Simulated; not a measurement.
# H on a two-dimensional sheet of BAs of the honeycomb type: a probe moved over the surface at fixed height, part 3 of 3

How does the energy of H on a two-dimensional sheet of BAs of the honeycomb type (2 atoms of substrate and one adsorbate in a 1 × 1 cell) change over two coordinates at once? A grid of runs gives the map.

DFT PBE+D3(BJ), scalar-relativistic, plane waves, PAW.

### Step 10. The run at (1/6, 2/6) of the map's two axes

Contents of input.yaml:

```yaml
crystal:
  lattice:
    - [3.3752581598, 0.0, 0.0]
    - [-1.6876290799, 2.9230593107, 0.0]
    - [0.0, 0.0, 17.3]
  atoms:
    - { symbol: B, position: [0.3333333333, 0.6666666667, 0.2312138728] }
    - { symbol: As, position: [0.6666666667, 0.3333333333, 0.2312138728] }
    - { symbol: H, position: [0.5, 1.0, 0.3757225434], spin: 1.0 }
basis:
  ecutwfc: 420
kpoints:
  mp_grid: { grid: [9, 9, 1] }
hamiltonian:
  xc: pbe
  dispersion: d3bj
scf:
  occupations: { method: gaussian, width: 0.05 }
output:
  forces: true
  eigenvalues: true
  populations: true
magnetization:
  spin_polarized: true
efield:
  axis: 3
  dipole_correction: true
  ramp_width: 0.04
```

Command:

```sh
$ dft run input.yaml --threads 1 --pin off --max-ram 3072MiB --backend cpu --events-out ev --progress --plain --runs-dir out
```

Output (excerpt; [...] marks lines left out):

```text
Warning: RAYON_NUM_THREADS=1 ignored (pool sized by the plan → 1); use --threads N
[...]
Pseudopotentials: kind: paw
Pseudopotential: B, paw, valence charge 3, recommended cutoff 420 eV (normal), B.paw
Pseudopotential: As, paw, valence charge 15, recommended cutoff 420 eV (normal), As.paw
Pseudopotential: H, paw, valence charge 1, recommended cutoff 420 eV (normal), H.paw
Functional definition: PBE
[...]
Crystal: 3 atoms, lattice volume = 170.683 Å³
[...]
  atom   3  H      0.00000000     0.00736562    -0.02694662
[...]
--- Band table (eV; the first three rows and the last of 50) ---
  k-point 0 ↑: bands = ["-38.1334", "-38.1095", "-38.1094", "-38.0953", "-38.0952", "-16.4876", "-7.2471", "-4.5972", "-4.1372", "-4.0938", "1.1731", "1.5942", "2.2385", "2.2436"]
[...]
--- Löwdin populations: 3 sites ---
  site symbol       q [e]    m [muB]
     0      B      3.4886     0.0557
     1     As     14.4063     0.0181
     2      H      1.0242     0.9205
  spilling = 0.004255 (of n_electrons = 19.000000)
```

Wall time 12 s (1 thread of Arm Neoverse V2, shared host); peak memory 0.42 GiB.

This gives gap on the mesh 0.48 eV (a mesh can miss band crossings, so it may be none); dipole along +c -0.037 e·Å per cell.

### Step 11. The run at (2/6, 1/6) of the map's two axes

input.yaml, as its differences from that of step 10:

```diff
@@ -8,3 +8,3 @@
     - { symbol: As, position: [0.6666666667, 0.3333333333, 0.2312138728] }
-    - { symbol: H, position: [0.5, 1.0, 0.3757225434], spin: 1.0 }
+    - { symbol: H, position: [0.6666666667, 0.8333333333, 0.3757225434], spin: 1.0 }
 basis:
```

Command:

```sh
$ dft run input.yaml --threads 1 --pin off --max-ram 3072MiB --backend cpu --events-out ev --progress --plain --runs-dir out
```

Output (excerpt; [...] marks lines left out):

```text
[...]
this state was not tested for a lower state beside it, because the mixer in use, unlike msr1, does not test its closes by its own steps (another_mixer; see scf.mixing.algorithm and scf.lower_state_search)
SCF converged after 11 iterations
Magnetization: 1.0000 μB (10.0000 up, 9.0000 down)
Absolute magnetization: 1.0092 μB (∫|ρ↑−ρ↓|, with the PAW one-centre terms)
[...]
--- Band table (eV; the first three rows and the last of 50) ---
  k-point 0 ↑: bands = ["-38.0174", "-37.9956", "-37.9955", "-37.9799", "-37.9798", "-16.3826", "-7.1602", "-4.6477", "-4.0343", "-4.0257", "1.2964", "1.6911", "2.3054", "2.3429"]
[...]
--- Löwdin populations: 3 sites ---
  site symbol       q [e]    m [muB]
     0      B      3.4943    -0.0046
     1     As     14.4154     0.0575
     2      H      1.0119     0.9425
  spilling = 0.004124 (of n_electrons = 19.000000)
```

It took 13 s on 1 thread of Arm Neoverse V2, shared host; peak memory 0.42 GiB.

Read from this run: gap on the mesh 0.58 eV (a mesh can miss band crossings, so it may be none); dipole along +c -0.026 e·Å per cell.

### Step 12. Grid point (1/6, 4/6) of the map's two axes

input.yaml, as its differences from that of step 11:

```diff
@@ -8,3 +8,3 @@
     - { symbol: As, position: [0.6666666667, 0.3333333333, 0.2312138728] }
-    - { symbol: H, position: [0.6666666667, 0.8333333333, 0.3757225434], spin: 1.0 }
+    - { symbol: H, position: [0.5, 1.3333333333, 0.3757225434], spin: 1.0 }
 basis:
```

Command:

```sh
$ dft run input.yaml --threads 1 --pin off --max-ram 3072MiB --backend cpu --events-out ev --progress --plain --runs-dir out
```

Output (excerpt; [...] marks lines left out):

```text
[...]
this state was not tested for a lower state beside it, because the mixer in use, unlike msr1, does not test its closes by its own steps (another_mixer; see scf.mixing.algorithm and scf.lower_state_search)
SCF converged after 17 iterations
[...]
--- Band table (eV; the first three rows and the last of 82) ---
  k-point 0 ↑: bands = ["-38.1876", "-38.1558", "-38.1556", "-38.1482", "-38.1481", "-16.4925", "-7.2592", "-4.5369", "-4.1380", "-4.1162", "1.1448", "1.5523", "2.2346", "2.2463"]
[...]
--- Löwdin populations: 3 sites ---
  site symbol       q [e]    m [muB]
     0      B      3.4961     0.1891
     1     As     14.3915    -0.0943
     2      H      1.0302     0.8978
  spilling = 0.004329 (of n_electrons = 19.000000)
```

Wall time 32 s (1 thread of Arm Neoverse V2, shared host); peak memory 0.47 GiB.

Read from this run: gap on the mesh 0.47 eV (a mesh can miss band crossings, so it may be none); dipole along +c -0.041 e·Å per cell.

### Step 13. Energy over the grid

10 points were computed, 26 more follow by symmetry. Energies in meV, from the lowest computed point:

| position of H3 along the second surface vector, from above B1 ↓, position of H3 along the first surface vector, from above B1 → | 0/6 | 1/6 | 2/6 | 3/6 | 4/6 | 5/6 |
| --- | --- | --- | --- | --- | --- | --- |
| 5/6 | 37.2 | 48.8 | 26.8 | 26.8 | 48.8 | 37.2 |
| 4/6 | 44.9 | 26.8 | 0.0 | 26.8 | 44.9 | 41.9 |
| 3/6 | 37.5 | 26.8 | 26.8 | 37.5 | 35.0 | 35.0 |
| 2/6 | 44.9 | 48.8 | 44.9 | 35.0 | 28.1 | 35.0 |
| 1/6 | 37.2 | 37.2 | 41.9 | 35.0 | 35.0 | 41.9 |
| 0/6 | 22.6 | 37.2 | 44.9 | 37.5 | 44.9 | 37.2 |

The dipole moment (e·Å) at each point:

| position of H3 along the second surface vector, from above B1 ↓, position of H3 along the first surface vector, from above B1 → | 0/6 | 1/6 | 2/6 | 3/6 | 4/6 | 5/6 |
| --- | --- | --- | --- | --- | --- | --- |
| 5/6 | −0.030 | −0.037 | −0.041 | −0.041 | −0.037 | −0.030 |
| 4/6 | −0.033 | −0.041 | −0.042 | −0.041 | −0.033 | −0.026 |
| 3/6 | −0.033 | −0.041 | −0.041 | −0.033 | −0.022 | −0.022 |
| 2/6 | −0.033 | −0.037 | −0.033 | −0.022 | −0.016 | −0.022 |
| 1/6 | −0.030 | −0.030 | −0.026 | −0.022 | −0.022 | −0.026 |
| 0/6 | −0.028 | −0.030 | −0.033 | −0.033 | −0.033 | −0.030 |

Energy (meV) at eleven even steps along the easiest path on the interpolated surface, from (2/6, 4/6) of the map's two axes: 0.0, 3.3, 13.5, 25.3, 33.9, 37.6, 37.6, 35.5, 32.1, 29.3, 28.1.

### Step 14. Results

What follows sums up all 3 parts.

```
                                                                                                  quantity                                                                                                                 value
                                                                                              lowest point                                                 the top site over a surface As atom, (2/6, 4/6) of the map's two axes
                                                                                    highest computed point                                                           (1/6, 2/6) of the map's two axes, 48.8 meV above the lowest
                                     lowest point against the clean substrate (no gas reference taken off)                                                                                                            -13.702 eV
                                                                                       dipole moment (e·Å)  −0.042 at (2/6, 4/6) of the map's two axes to −0.016 at (4/6, 2/6) of the map's two axes; −0.042 at the lowest point
                                                                                       time for all points                                                                                      2.9 min on 1 thread, shared host
step 7, run with ecutrho_ratio 12, mp_grid.grid [7, 7, 1], accuracy low, ecutwfc left out (against step 6)                                                          -1.1 meV/atom; the gap on the mesh goes from 0.70 to 1.69 eV
```

In words: The lowest computed point is at the top site over a surface As atom, (2/6, 4/6) of the map's two axes. Higher local minima lie near the top site over a surface B atom, (0/6, 0/6) of the map's two axes (22.6 meV above the lowest at that grid point); a sixfold hollow (As–As–As–B–B–B), (4/6, 2/6) of the map's two axes (28.1 meV above the lowest at that grid point). The highest computed point, a bridge site between B and As, (1/6, 2/6) of the map's two axes, lies 48.8 meV above the lowest. On the interpolated surface the easiest way out of the lowest well to the well at a sixfold hollow (As–As–As–B–B–B), (4/6, 2/6) of the map's two axes passes a barrier of about 38 meV. The host is rigid and the atom is kept to this plane, so wells and barriers of the map are not those of diffusion.
